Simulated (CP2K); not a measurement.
# CH4AlBO (SMILES [BH]1O[CH2][AlH]1): a chain of runs, part 3 of 3

CP2K 2026.2.

## 4. The doublet anion: a geometry optimisation at PM3 (run 3)

Contents of molecule.pdb:

```
HETATM    1 B    MOL A   1       6.880   9.326   6.709  1.00  0.00           B
HETATM    2 O    MOL A   1       7.993  10.020   7.068  1.00  0.00           O
HETATM    3 C    MOL A   1       8.731   9.011   7.756  1.00  0.00           C
HETATM    4 Al   MOL A   1       7.440   7.650   7.511  1.00  0.00          AL
HETATM    5 H    MOL A   1       5.957   9.750   6.105  1.00  0.00           H
HETATM    6 H    MOL A   1       8.910   9.343   8.785  1.00  0.00           H
HETATM    7 H    MOL A   1       9.695   8.874   7.257  1.00  0.00           H
HETATM    8 H    MOL A   1       7.035   6.208   7.745  1.00  0.00           H
END
```

Contents of calc.inp:

```
&GLOBAL
  PROJECT_NAME calc
  RUN_TYPE GEO_OPT
  PRINT_LEVEL LOW
&END GLOBAL

&FORCE_EVAL
  METHOD Quickstep
  &DFT
    CHARGE -1
    MULTIPLICITY 2
    UKS T
    # Quickstep
    &QS
      METHOD PM3
      EPS_DEFAULT 1.0E-10
      &SE
        &COULOMB
          CUTOFF [angstrom] 50
          RC_RANGE [angstrom] 0
        &END COULOMB
        &EXCHANGE
          CUTOFF [angstrom] 50
          RC_RANGE [angstrom] 0
        &END EXCHANGE
      &END SE
    &END QS
    &POISSON
      PERIODIC NONE
      POISSON_SOLVER ANALYTIC
    &END POISSON
    # self-consistent field
    &SCF
      SCF_GUESS ATOMIC
      EPS_SCF 1.0E-07
      MAX_SCF 150
      ADDED_MOS 2
      &DIAGONALIZATION
        ALGORITHM STANDARD
      &END DIAGONALIZATION
      &MIXING
        METHOD DIRECT_P_MIXING
        ALPHA 0.4
      &END MIXING
    &END SCF
    &PRINT
      &MOMENTS
        PERIODIC F
        REFERENCE COM
        MAX_MOMENT 1
      &END MOMENTS
      &MULLIKEN OFF
      &END MULLIKEN
      &HIRSHFELD OFF
      &END HIRSHFELD
    &END PRINT
  &END DFT
  # atoms, cell and kinds
  &SUBSYS
    &CELL
      ABC 15.7 15.8 14.7
      PERIODIC NONE
    &END CELL
    &TOPOLOGY
      COORD_FILE_NAME molecule.pdb
      COORD_FILE_FORMAT PDB
      CONN_FILE_FORMAT OFF
      &CENTER_COORDINATES
      &END CENTER_COORDINATES
    &END TOPOLOGY
  &END SUBSYS
&END FORCE_EVAL

# ionic moves
&MOTION
  &GEO_OPT
    OPTIMIZER BFGS
    MAX_ITER 100
    MAX_FORCE 4.5E-04
    RMS_FORCE 3.0E-04
  &END GEO_OPT
  &PRINT
    &TRAJECTORY
      &EACH
        GEO_OPT 1
      &END EACH
    &END TRAJECTORY
    &FORCES ON
      &EACH
        GEO_OPT 1
      &END EACH
    &END FORCES
    &RESTART OFF
    &END RESTART
    &RESTART_HISTORY OFF
    &END RESTART_HISTORY
  &END PRINT
&END MOTION
```

On the command line:

```
OMP_NUM_THREADS=1 cp2k.psmp -i calc.inp > calc.out 2>&1
```

Output:

```text
CP2K| version string:                                       CP2K version 2026.2
 CP2K| Input file name                                                  calc.inp

 GLOBAL| Basis set file name                                           BASIS_SET
 GLOBAL| Potential file name                                           POTENTIAL
 GLOBAL| Coordinate file name                                       molecule.pdb
 GLOBAL| Method name                                                        CP2K
 GLOBAL| Project name                                                       calc
 GLOBAL| Run type                                                        GEO_OPT
 GLOBAL| FFT library                                                       FFTW3
 GLOBAL| Diagonalization library                                       ScaLAPACK
 GLOBAL| Global print level                                                  LOW
 GLOBAL| Total number of message passing processes                             1
 GLOBAL| Number of threads for this process                                    1
 GLOBAL| CPU model name                                                  UNKNOWN

                                   2008 - 2015

 SEMIEMPIRICAL|                             Coulomb Integral cutoff/taper values
 SEMIEMPIRICAL| Cutoff [a.u.]                                             94.486
 SEMIEMPIRICAL| Taper  [a.u.]                                             94.486
 SEMIEMPIRICAL| Range  [a.u.]                                              0.000

 SEMIEMPIRICAL|                            Exchange Integral cutoff/taper values
 SEMIEMPIRICAL| Cutoff [a.u.]                                             94.486
 SEMIEMPIRICAL| Taper  [a.u.]                                             94.486
 SEMIEMPIRICAL| Range  [a.u.]                                              0.000

 TOTAL NUMBERS AND MAXIMUM NUMBERS

  Total number of            - Atomic kinds:                                   5
                             - Atoms:                                          8
                             - Shell sets:                                    12
                             - Shells:                                        12
                             - Primitive Cartesian functions:                 72
                             - Cartesian basis functions:                     20
                             - Spherical basis functions:                     20

  Maximum angular momentum of the orbital basis functions:                     1

 SCF PARAMETERS         Density guess:                                    ATOMIC
                        --------------------------------------------------------
                        max_scf:                                             150
                        max_scf_history:                                       0
                        max_diis:                                              4
                        --------------------------------------------------------
                        eps_scf:                                        1.00E-07
                        eps_scf_history:                                0.00E+00
                        eps_diis:                                       1.00E-01
                        eps_eigval:                                     1.00E-05
                        --------------------------------------------------------
                        level_shift [a.u.]:                             0.000000
                        added MOs                                         2    2
                        --------------------------------------------------------
                        Mixing method:                           DIRECT_P_MIXING
                        --------------------------------------------------------
                        No outer SCF

 BFGS| Use rational function optimization for step estimation:                NO
 BFGS| Use model Hessian for initial guess:                                  YES
 BFGS| Restart Hessian:                                                       NO
 BFGS| Trust radius:                                                       0.472

 *******************************************************************************
 ***                     STARTING GEOMETRY OPTIMIZATION                      ***
 ***                                   BFGS                                  ***
 *******************************************************************************

 Extrapolation method: initial_guess

 Spin 1

 Number of electrons:                                                         11
 Number of occupied orbitals:                                                 11
 Number of molecular orbitals:                                                13

 Spin 2

 Number of electrons:                                                         10
 Number of occupied orbitals:                                                 10
 Number of molecular orbitals:                                                12

 Number of orbital functions:                                                 20
 Number of independent orbital functions:                                     20

 SCF WAVEFUNCTION OPTIMIZATION

[... 58 lines left out ...]
 SE_DIPOLE| Dipole type                                             non-periodic
[... 37 lines left out ...]
  Step     Update method      Time    Convergence         Total energy    Change
[... 44 lines left out ...]
 SE_DIPOLE| Moment [a.u.]          -0.63722562      -1.32788720       0.08018029
[... 19 lines left out ...]
 OPT| Maximum step size is converged                                          NO
[... 10 lines left out ...]
 OPT| Convergence limit for RMS gradient                            0.0003000000
[... 90 lines left out ...]
  Heat of formation [kcal/mol]:                               -67.62719553824358
[... 11 lines left out ...]
 OPT| Total energy [hartree]                                      -21.4298089041
[... 17 lines left out ...]
 OPT| Convergence limit for maximum gradient                        0.0004500000
[... 118 lines left out ...]
  *** SCF run converged in    84 steps ***
[... 13 lines left out ...]
 SE_DIPOLE| Moment [Debye]         -1.75450260      -3.29724561       0.11128589
[... 21 lines left out ...]
 OPT| Convergence limit for RMS step size                           0.0015000000
[... 8 lines left out ...]
 OPT| RMS gradient is converged                                               NO
[... 88 lines left out ...]
 SE_DIPOLE| Dipole type                                             non-periodic
[... 19 lines left out ...]
 OPT| Convergence limit for maximum step size                       0.0030000000
[... 8 lines left out ...]
 OPT| Maximum gradient is converged                                           NO
[... 113 lines left out ...]
  Total energy [eV]:                                         -583.14041155832922
[... 7 lines left out ...]
 SE_DIPOLE| Derivative [a.u.]       0.00000000       0.00000000       0.00000000
[... 21 lines left out ...]
 OPT| RMS step size is converged                                              NO
[... 34 lines left out ...]
  Step     Update method      Time    Convergence         Total energy    Change
[... 75 lines left out ...]
 SE_DIPOLE| Moment [a.u.]          -0.72771458      -1.25830092       0.01471278
[... 19 lines left out ...]
 OPT| Maximum step size is converged                                          NO
[... 10 lines left out ...]
 OPT| Convergence limit for RMS gradient                            0.0003000000
[... 67 lines left out ...]
  Heat of formation [kcal/mol]:                               -67.78713156443733
[... 11 lines left out ...]
 OPT| Total energy [hartree]                                      -21.4300637784
[... 17 lines left out ...]
 OPT| Convergence limit for maximum gradient                        0.0004500000
[... 69 lines left out ...]
  *** SCF run converged in    35 steps ***
[... 13 lines left out ...]
 SE_DIPOLE| Moment [Debye]         -1.85860203      -3.14972214       0.03138571
[... 21 lines left out ...]
 OPT| Convergence limit for RMS step size                           0.0015000000
[... 8 lines left out ...]
 OPT| RMS gradient is converged                                              YES
[... 89 lines left out ...]
 SE_DIPOLE| Dipole type                                             non-periodic
[... 19 lines left out ...]
 OPT| Convergence limit for maximum step size                       0.0030000000
[... 8 lines left out ...]
 OPT| Maximum gradient is converged                                           NO
[... 100 lines left out ...]
  Total energy [eV]:                                         -583.14359711136046
[... 7 lines left out ...]
 SE_DIPOLE| Derivative [a.u.]       0.00000000       0.00000000       0.00000000
[... 21 lines left out ...]
 OPT| RMS step size is converged                                              NO
[... 34 lines left out ...]
  Step     Update method      Time    Convergence         Total energy    Change
[... 101 lines left out ...]
 SE_DIPOLE| Moment [a.u.]          -0.74365039      -1.18987501       0.04465762
[... 19 lines left out ...]
 OPT| Maximum step size is converged                                          NO
[... 10 lines left out ...]
 OPT| Convergence limit for RMS gradient                            0.0003000000
[... 111 lines left out ...]
  Heat of formation [kcal/mol]:                               -68.19254118617795
[... 1 line left out ...]
 SE_DIPOLE| Dipole type                                             non-periodic
 SE_DIPOLE| Moment [a.u.]          -0.75607679      -1.16750691       0.06403913
 SE_DIPOLE| Moment [Debye]         -1.92175533      -2.96750628       0.16277121
 SE_DIPOLE| Derivative [a.u.]       0.00000000       0.00000000       0.00000000

 ENERGY| Total FORCE_EVAL ( QS ) energy [hartree]            -21.430709839767509

 OPT| **************************************************************************
 OPT| Step number                                                             12
 OPT| Optimization method                                                   BFGS
 OPT| Total energy [hartree]                                      -21.4307098398
 OPT| Effective energy change [hartree]                            -0.0004364610
 OPT| Predicted energy change [hartree]                            -0.0001786021
 OPT| Scaling factor                                                0.0000000000
 OPT| Step size                                                     0.0812638066
 OPT| Trust radius                                                  0.4724315332
 OPT| Decrease in energy                                                     YES
 OPT| Used time [s]                                                        0.166
 OPT|
 OPT| Maximum step size                                             0.0812638066
 OPT| Convergence limit for maximum step size                       0.0030000000
 OPT| Maximum step size is converged                                          NO
 OPT|
 OPT| RMS step size                                                 0.0267455402
 OPT| Convergence limit for RMS step size                           0.0015000000
 OPT| RMS step size is converged                                              NO
 OPT|
 OPT| Maximum gradient                                              0.0079027084
 OPT| Convergence limit for maximum gradient                        0.0004500000
 OPT| Maximum gradient is converged                                           NO
 OPT|
 OPT| RMS gradient                                                  0.0030580330
 OPT| Convergence limit for RMS gradient                            0.0003000000
 OPT| RMS gradient is converged                                               NO
 OPT| **************************************************************************
 OPT| Estimated peak process memory after this step [MiB]                    139

 --------------------------
 OPTIMIZATION STEP:     13
 --------------------------

  Step is scaled; Scaling factor =  0.00935

 Extrapolation method: ASPC

 Spin 1

 Number of electrons:                                                         11
 Number of occupied orbitals:                                                 11
 Number of molecular orbitals:                                                13

 Spin 2

 Number of electrons:                                                         10
 Number of occupied orbitals:                                                 10
 Number of molecular orbitals:                                                12

 Number of orbital functions:                                                 20
 Number of independent orbital functions:                                     20

 SCF WAVEFUNCTION OPTIMIZATION

  Step     Update method      Time    Convergence         Total energy    Change
  ------------------------------------------------------------------------------
     1 P_Mix/Diag. 0.40E+00    0.0     0.04979192       -21.4235317126 -2.14E+01
     2 P_Mix/Diag. 0.40E+00    0.0     0.04033753       -21.4260754087 -2.54E-03
     3 DIIS/Diag.  0.34E-02    0.0     0.06198330       -21.4281270223 -2.05E-03
     4 DIIS/Diag.  0.17E-02    0.0     0.00413065       -21.4337337592 -5.61E-03
     5 DIIS/Diag.  0.21E-02    0.0     0.00246085       -21.4335645864  1.69E-04
     6 DIIS/Diag.  0.19E-02    0.0     0.02119236       -21.4336693289 -1.05E-04
     7 DIIS/Diag.  0.13E-02    0.0     0.00592396       -21.4340729288 -4.04E-04
     8 DIIS/Diag.  0.11E-02    0.0     0.01069083       -21.4341363819 -6.35E-05
     9 DIIS/Diag.  0.90E-03    0.0     0.01137474       -21.4341977036 -6.13E-05
    10 DIIS/Diag.  0.77E-03    0.0     0.01118044       -21.4342503624 -5.27E-05
[... 130 lines of further cycles ...]
   141 DIIS/Diag.  0.20E-06    0.0     0.00000023       -21.4345613279 -2.95E-13
   142 DIIS/Diag.  0.20E-06    0.0     0.00000023       -21.4345613279 -2.70E-13
   143 DIIS/Diag.  0.20E-06    0.0     0.00000023       -21.4345613279 -2.70E-13
   144 DIIS/Diag.  0.20E-06    0.0     0.00000023       -21.4345613279 -2.95E-13
   145 DIIS/Diag.  0.20E-06    0.0     0.00000023       -21.4345613279 -2.59E-13
   146 DIIS/Diag.  0.20E-06    0.0     0.00000022       -21.4345613279 -2.66E-13
   147 DIIS/Diag.  0.20E-06    0.0     0.00000022       -21.4345613279 -2.70E-13
   148 DIIS/Diag.  0.20E-06    0.0     0.00000022       -21.4345613279 -2.52E-13
   149 DIIS/Diag.  0.20E-06    0.0     0.00000022       -21.4345613279 -2.59E-13
   150 DIIS/Diag.  0.19E-06    0.0     0.00000022       -21.4345613279 -2.66E-13

  Leaving inner SCF loop after reaching   150 steps.

  Core-core repulsion energy [eV]:                           1007.21486100129721
  Core Hamiltonian energy [eV]:                              -920.07952336068365
  Two-electron integral energy [eV]:                        -1340.79882746151225
  Electronic energy [eV]:                                   -1590.47893709143978

  Total energy [eV]:                                         -583.26407609014257

  Atomic reference energy [eV]:                               580.20216353833405
  Heat of formation [kcal/mol]:                               -70.60938645244083

 *******************************************************************************
 *   ___                                                                       *
 *  /   \                                                                      *
 * [ABORT]                                                                     *
 *  \___/     SCF run NOT converged. To continue the calculation regardless,   *
 *    |             please set the keyword IGNORE_CONVERGENCE_FAILURE.         *
 *  O/|                                                                        *
 * /| |                                                                        *
 * / \                                                            qs_scf.F:702 *
 *******************************************************************************

 ===== Routine Calling Stack =====

            7 scf_env_do_scf
            6 qs_energies
            5 qs_forces
            4 cp_eval_at
            3 geoopt_bfgs
            2 cp_geo_opt
            1 CP2K

Program received signal SIGABRT: Process abort signal.

Backtrace for this error:
#0  0x5c007159f957 in ???
#1  0x5c0091e54cac in __pthread_kill_implementation
#2  0x5c0091dfbfb7 in raise
#3  0x5c0091de5d37 in abort
#4  0x5c0071c72d83 in ???
#5  0x5c0071c74297 in ???
#6  0x5c0072b499ab in ???
#7  0x5c0072b53c7b in ???
#8  0x5c00729c555b in ???
#9  0x5c0071854d13 in ???
#10  0x5c007164a0cf in ???
#11  0x5c007311f98b in ???
#12  0x5c0073de2a7b in ???
#13  0x5c007311ed83 in ???
#14  0x5c0071f26f57 in ???
#15  0x5c0071f29d0b in ???
#16  0x5c0071640db3 in ???
#17  0x5c007163ef13 in ???
#18  0x5c0091de6573 in __libc_start_call_main
#19  0x5c0091de6657 in __libc_start_main_impl
#20  0x5c007163f06f in ???
#21  0xffffffffffffffff in ???
```

It took 2.2 s on 1 thread of Arm Neoverse V1, shared host.

No converged result was reached.

## 5. Summary of results

The summary covers parts 1 to 3.

```
                                                       quantity                      value
                            run 1, PM3: total energy at the end               -21.30300 Eh
                                      run 1, PM3: dipole moment                     0.85 D
                                  run 1, PM3: heat of formation              11.9 kcal/mol
                             doublet anion, run 2: total energy               -21.42738 Eh
       doublet anion, run 2: HOMO energy (highest over α and β)                   -3.86 eV
        doublet anion, run 2: LUMO energy (lowest over α and β)                    2.92 eV
doublet anion, run 2: heat of formation at this unrelaxed shape             -66.1 kcal/mol
                 doublet anion, run 2: largest force on an atom                 0.868 eV/Å
                                           doublet anion, run 3  no result (not converged)
```

What this shows: The optimisation (run 1, PM3) took 11 steps. 1 of the 3 runs did not end normally.
